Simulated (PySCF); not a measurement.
# triplet GaBr: levels of theory compared

We compute a comparison of 6 runs (UHF/3-21G, U-wB97X/aug-cc-pVTZ, UB2PLYP/aug-cc-pVTZ, UB3LYP/aug-cc-pVTZ, UM06-L/aug-cc-pVTZ, UTPSS/aug-cc-pVTZ) of triplet GaBr. The job is set up through a Python script.

The calculation is run with PySCF 2.14.0.

1 further run of the same task is left out (set aside as unsound or not needed). Runs told in other sessions of the task aren't counted.

### 1 The structure to begin with

The species is GaBr (2 atoms), meant as a triplet with charge 0. As SMILES of the parent species, `[Ga][Br]`. The shape comes from GFN2-xTB, which is rough for such elements, and wasn't checked as a minimum. That shape belongs to the parent species and isn't relaxed for this state.

Bond lengths: Ga1–Br2 2.402 Å.

### 2 The energy at UHF/3-21G (run 1)

Contents of start.xyz:

```xyz
2
BrGa
Ga     0.000000     0.000000     0.000000
Br     0.000000     0.000000     2.401950
```

Contents of job.py:

```python
from pyscf import gto

mol = gto.M(
    atom='start.xyz',
    spin=2,
    max_memory=1860,
    verbose=3,
    basis='3-21g',
)

mf = mol.UHF()
mf.conv_tol = 1e-10
mf.kernel()
if not mf.converged:
    mf = mf.newton().run(mf.mo_coeff, mf.mo_occ)

energy = mf.e_tot
print(f'total energy: {energy:.8f} hartree')
```

The run is started by

```sh
$ OMP_NUM_THREADS=1 python job.py
```

Standard output:

```text
<dir> SyntaxWarning: invalid escape sequence '\W'
  S = {(paw_set(r)[0], bool(re.search(r"spin_orbit\W+true|paw_fr", str((r.get("files") or {}).get("input") or "")) or re.search("(?i)spin.orbit\W+(value\W+)?(true|yes)|value\W+spin-orbit", json.dumps(r.get("inputs"), default=str)))) for r in records}

WARN: HOMO -0.0325964379787572 >= LUMO -0.326629679974577

converged SCF energy = -4473.84975079707  <S^2> = 2.0064957  2S+1 = 3.0043273
total energy: -4473.84975080 hartree
```

It took 1 s on 1 thread of Arm Neoverse V1, shared host; peak memory 0.12 GiB.

### 3 A single-point energy at U-wB97X/aug-cc-pVTZ (run 2)

Contents of input.xyz:

```xyz
2

Ga     0.000000     0.000000     0.000000
Br     0.000000     0.000000     2.401950
```

Contents of job.py:

```python
from pyscf import gto, dft

mol = gto.Mole()
mol.atom = 'input.xyz'
mol.max_memory = 1860
mol.spin = 2
mol.verbose = 3
mol.basis = 'aug-cc-pvtz'
mol.build()

mf = dft.UKS(mol)
mf.xc = 'wb97x'
mf.conv_tol = 1e-10
mf.grids.level = 5
mf.kernel()
if not mf.converged:
    mf = mf.newton().run(mf.mo_coeff, mf.mo_occ)

etot = mf.e_tot
print('E(%s) = %.9f' % ('WB97X', etot))
```

The run is started by

```sh
$ OMP_NUM_THREADS=1 python job.py
```

Standard output:

```text
<dir> SyntaxWarning: invalid escape sequence '\W'
  S = {(paw_set(r)[0], bool(re.search(r"spin_orbit\W+true|paw_fr", str((r.get("files") or {}).get("input") or "")) or re.search("(?i)spin.orbit\W+(value\W+)?(true|yes)|value\W+spin-orbit", json.dumps(r.get("inputs"), default=str)))) for r in records}

WARN: HOMO -0.0165589153606797 >= LUMO -0.285069012617698

converged SCF energy = -4499.09337376631  <S^2> = 2.008583  2S+1 = 3.0057166
E(WB97X) = -4499.093373766
```

Wall time 92 s (1 thread of Arm Neoverse V1, shared host); peak memory 0.63 GiB.

Runs 3 to 5 aren't shown in full; the table further down has their settings and results.

### 4 The energy at UTPSS/aug-cc-pVTZ (run 6)

input.xyz: that of step 3 with these lines changed.

```diff
@@ -1,3 +1,3 @@
 2
-
+BrGa
 Ga     0.000000     0.000000     0.000000
```

Contents of calc.py:

```python
from pyscf import gto, dft

mol = gto.M(
    atom='input.xyz',
    spin=2,
    max_memory=1860,
    verbose=3,
    basis='aug-cc-pvtz',
)

calc0 = dft.UKS(mol, xc='tpss')
calc0.conv_tol = 1e-10
calc0.grids.level = 5
calc0.kernel()
if not calc0.converged:
    calc0 = calc0.newton().run(calc0.mo_coeff, calc0.mo_occ)

etot = calc0.e_tot
print(f'total energy: {etot:.8f} hartree')
```

The run is started by

```sh
$ OMP_NUM_THREADS=1 python calc.py
```

Standard output:

```text
<dir> SyntaxWarning: invalid escape sequence '\W'
  S = {(paw_set(r)[0], bool(re.search(r"spin_orbit\W+true|paw_fr", str((r.get("files") or {}).get("input") or "")) or re.search("(?i)spin.orbit\W+(value\W+)?(true|yes)|value\W+spin-orbit", json.dumps(r.get("inputs"), default=str)))) for r in records}

WARN: HOMO -0.0798544867094496 >= LUMO -0.24005391878539

WARN: HOMO -0.1667604534887 >= LUMO -0.239646227776878

WARN: HOMO -0.107577663237021 >= LUMO -0.225470796643485

WARN: HOMO -0.123430786840053 >= LUMO -0.230706342964402

WARN: HOMO -0.12778707910344 >= LUMO -0.230166776446783

WARN: HOMO -0.126941743238403 >= LUMO -0.227977163118775

WARN: HOMO -0.12632863018135 >= LUMO -0.226754424975903

WARN: HOMO -0.126808234691079 >= LUMO -0.227100149896859

WARN: HOMO -0.126717267081762 >= LUMO -0.227094592663787

WARN: HOMO -0.126696306870976 >= LUMO -0.227073241616149

WARN: HOMO -0.126694706225805 >= LUMO -0.227079733601525

WARN: HOMO -0.126694517328083 >= LUMO -0.227079143746051

WARN: HOMO -0.126694276228011 >= LUMO -0.227079047574807

converged SCF energy = -4498.93571154304  <S^2> = 2.0038351  2S+1 = 3.0025556
total energy: -4498.93571154 hartree
```

Run time: 53 s. Hardware: 1 thread of Arm Neoverse V1, shared host; peak memory 0.68 GiB.

### 5 All runs side by side

| run | level | integration grid | frozen core orbitals | energy (Eh) | dipole moment (D) | HOMO energy (eV) | ⟨S²⟩ | wall time |
| --- | --- | --- | --- | --- | --- | --- | --- | --- |
| 1 | UHF/3-21G | – | – | -4473.849751 | 3.18 | -6.41 | 2.006 | 1 s |
| 2 | U-wB97X/aug-cc-pVTZ | 5 | – | -4499.093374 | 1.24 | -6.07 | 2.009 | 92 s |
| 3 | UB2PLYP/aug-cc-pVTZ | 5 | 18 | -4498.254468 | 1.73 | -5.02 | 2.009 | 32 s |
| 4 | UB3LYP/aug-cc-pVTZ | 5 | – | -4499.113494 | 1.30 | -3.96 | 2.004 | 28 s |
| 5 | UM06-L/aug-cc-pVTZ | 5 | – | -4498.873201 | 0.96 | -3.16 | 2.005 | 57 s |
| 6 | UTPSS/aug-cc-pVTZ | 5 | – | -4498.935712 | 1.35 | -3.45 | 2.004 | 53 s |

### 6 Results

```
                                 quantity           value
                      run 6: total energy  -4498.93571 Eh
                     run 6: dipole moment          1.35 D
run 6: HOMO energy (highest over α and β)        -3.45 eV
                              run 6: ⟨S²⟩           2.004
```

What this shows: The dipole moment (its size) runs from 0.96 D (UM06-L/aug-cc-pVTZ) to 3.18 D (UHF/3-21G). The two ends differ in method and basis. Totals of different functionals can't be ranked against each other. All runs together took 4.4 min, the longest 92 s.
